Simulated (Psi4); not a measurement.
# WH2O4 (tungstic acid): wB97X-V/def2-SVP (core potential)

What is the vertical ionisation energy of WH2O4 (tungstic acid) at wB97X-V/def2-SVP (core potential)? 

Program for the calculation: Psi4 1.11.

1 further run of the same task is left out (set aside as unsound or not needed). Runs told in other sessions of the task aren't counted.

**1. The molecule**

WH2O4: 7 atoms, total charge 0, spin state singlet. SMILES: `[O]=[W](=[O])([OH])[OH]`. Geometry: relaxed at PBE0-D4/def2-TZVP. This is one conformer, not always the lowest.

Bond lengths: O1–W2 1.704 Å, W2–O3 1.704 Å, W2–O4 1.881 Å, W2–O5 1.881 Å, O4–H6 0.960 Å, O5–H7 0.960 Å. Angles: O1–W2–O3 108.9°, O1–W2–O4 109.9°, O1–W2–O5 108.7°, O3–W2–O4 108.7°, O3–W2–O5 109.9°, O4–W2–O5 110.7°, W2–O4–H6 125.0°, W2–O5–H7 125.0°.

**2. The energy at wB97X-V/def2-SVP (core potential)**

Contents of input.in:

```
memory 2200 MB

molecule {
  0 1
  O     -1.405490     1.320440     0.101460
  W     -0.074460     0.262990     0.223380
  O      0.838560     0.682730     1.599940
  O     -0.678990    -1.507810     0.417510
  O      0.980910     0.441080    -1.323670
  H     -1.588940    -1.793310     0.309900
  H      1.928400     0.593870    -1.328530
  symmetry c1
  no_reorient
  no_com
}

set {
  basis                def2-SVP
  puream               true
  e_convergence        1e-09
  d_convergence        1e-08
  scf_type             pk
  dft_radial_points    99
  dft_spherical_points 590
}

E, wfn = energy("wb97x-v", return_wfn=True)
print_variables()
```

Started as:

```bash
$ psi4 -i input.in -o input.out -n 1
```

input.out:

```text
[...]
    !!!  WARNING: ECP capability is in beta. Please check occupations closely.  !!!
[...]
  Running in c1 symmetry.
[...]
  Nuclear repulsion =  223.985924966119768
[...]
  Multiplicity = 1
[...]
  Nalpha       = 24
  Nbeta        = 24
[...]
    Number of basis functions: 98
[...]
   @RKS iter   1:  -368.12319880821707   -9.40248e-01   1.46519e-02 DIIS/ADIIS
[...]
   @RKS iter  15:  -368.99206326404925   -2.05205e-11   6.62537e-09 DIIS
[...]
    Orbital Energies [Eh]
    ---------------------
    Doubly Occupied:
       1A    -19.266891     2A    -19.266836     3A    -19.235714
       4A    -19.235659     5A     -3.211596     6A     -1.867266
       7A     -1.861828     8A     -1.855480     9A     -1.139631
      10A     -1.129478    11A     -1.042613    12A     -1.025858
      13A     -0.665494    14A     -0.665356    15A     -0.550125
      16A     -0.546414    17A     -0.544975    18A     -0.523851
      19A     -0.489640    20A     -0.470193    21A     -0.462641
      22A     -0.445604    23A     -0.439866    24A     -0.414791
[...]
  @RKS Final Energy:  -368.99206326404925
   => Energetics <=
    Nuclear Repulsion Energy =            223.9859249661197680
    One-Electron Energy =                -973.7037905584429609
    Two-Electron Energy =                 410.1902917179526753
    DFT Exchange-Correlation Energy =     -29.6518743003679610
    Empirical Dispersion Energy =           0.0000000000000000
    VV10 Nonlocal Energy =                  0.1873849106892201
    Total Energy =                       -368.9920632640492499
[...]
 Multipole Moments:
 ------------------------------------------------------------------------------------
     Multipole            Electronic (a.u.)      Nuclear  (a.u.)        Total (a.u.)
 ------------------------------------------------------------------------------------
 L = 1.  Multiply by 2.5417464519 to convert [e a0] to [Debye]
 Dipole X            :          5.5851631           -5.3348102            0.2503528
 Dipole Y            :        -19.7329774           18.8480150           -0.8849624
 Dipole Z            :        -16.7585443           16.0071330           -0.7514113
 Magnitude           :                                                    1.1876253
[...]
```

It took 91 s on 1 thread of AMD EPYC 9R45 (Zen 5), shared host; peak memory 1.3 GiB.

**3. The doublet cation**

Contents of job.dat:

```
memory 2.2 GB

molecule geom {
  1 2
  O     -1.405490     1.320440     0.101460
  W     -0.074460     0.262990     0.223380
  O      0.838560     0.682730     1.599940
  O     -0.678990    -1.507810     0.417510
  O      0.980910     0.441080    -1.323670
  H     -1.588940    -1.793310     0.309900
  H      1.928400     0.593870    -1.328530
  symmetry c1
  no_reorient
  no_com
}

set {
  basis                def2-SVP
  reference            uks
  puream               true
  e_convergence        1e-09
  d_convergence        1e-08
  scf_type             pk
  dft_radial_points    99
  dft_spherical_points 590
  maxiter              100
}

e = energy('wb97x-v')
```

Started as:

```bash
$ psi4 -n 1 job.dat job.out
```

job.out:

```text
[...]
    !!!  WARNING: ECP capability is in beta. Please check occupations closely.  !!!
[...]
  Running in c1 symmetry.
[...]
  Nuclear repulsion =  223.985924966119768
[...]
  Multiplicity = 2
[...]
  Nalpha       = 24
  Nbeta        = 23
[...]
    Number of basis functions: 98
[...]
   @UKS iter   1:  -367.86896573205240   -6.86015e-01   1.27032e-02 ADIIS/DIIS
[...]
   @UKS iter  29:  -368.57970875389674   -2.00089e-11   7.94307e-09 DIIS
[...]
   @S^2 Observed:                8.089275993E-01
[...]
    Orbital Energies [Eh]
    ---------------------
    Alpha Occupied:
       1A    -19.561331     2A    -19.561272     3A    -19.488556
       4A    -19.488500     5A     -3.474047     6A     -2.136666
       7A     -2.120907     8A     -2.112704     9A     -1.372357
      10A     -1.346641    11A     -1.345845    12A     -1.343771
      13A     -0.888984    14A     -0.886688    15A     -0.853662
      16A     -0.819619    17A     -0.804710    18A     -0.790507
      19A     -0.767091    20A     -0.759823    21A     -0.725184
      22A     -0.699220    23A     -0.694546    24A     -0.676338
    Alpha Virtual:
      25A     -0.232529    26A     -0.221334    27A     -0.171405
[...]
  @UKS Final Energy:  -368.57970875389674
   => Energetics <=
    Nuclear Repulsion Energy =            223.9859249661197680
    One-Electron Energy =                -961.2986713003923569
    Two-Electron Energy =                 397.9953462807921483
    DFT Exchange-Correlation Energy =     -29.4472237299302044
    Empirical Dispersion Energy =           0.0000000000000000
    VV10 Nonlocal Energy =                  0.1849150295138901
    Total Energy =                       -368.5797087538967389
  UHF NO Occupations:
  HONO-2 :   22  A 1.9989567
  HONO-1 :   23  A 1.9728151
[...]
 Multipole Moments:
 ------------------------------------------------------------------------------------
     Multipole            Electronic (a.u.)      Nuclear  (a.u.)        Total (a.u.)
 ------------------------------------------------------------------------------------
 L = 1.  Multiply by 2.5417464519 to convert [e a0] to [Debye]
 Dipole X            :          5.2944630           -5.3348102           -0.0403473
 Dipole Y            :        -18.7058646           18.8480150            0.1421504
 Dipole Z            :        -15.8861641           16.0071330            0.1209690
 Magnitude           :                                                    0.1909663
[...]
```

It took 3.1 min on 1 thread of AMD EPYC 9R45 (Zen 5), shared host; peak memory 1.3 GiB.

**4. Outcome**

Level: wB97X-V/def2-SVP (core potential).

| quantity | value |
| --- | --- |
| singlet WH2O4: total energy | -368.99206 Eh |
| singlet WH2O4: dipole moment | 3.02 D |
| singlet WH2O4: HOMO energy | -11.29 eV |
| singlet WH2O4: LUMO energy | 0.77 eV |
| singlet WH2O4: HOMO–LUMO gap | 12.06 eV |
| doublet cation: total energy | -368.57971 Eh |
| doublet cation: HOMO energy (highest over α and β) | -18.40 eV |
| doublet cation: LUMO energy (lowest over α and β) | -11.13 eV |
| doublet cation: ⟨S²⟩ | 0.809 |
| vertical ionisation energy (to the doublet cation) | 11.221 eV |

**Reading.** Removing an electron at fixed nuclei costs 11.22 eV (1083 kJ/mol). −ε(HOMO) before ionisation, 11.29 eV, is 0.07 eV above this ionisation energy.
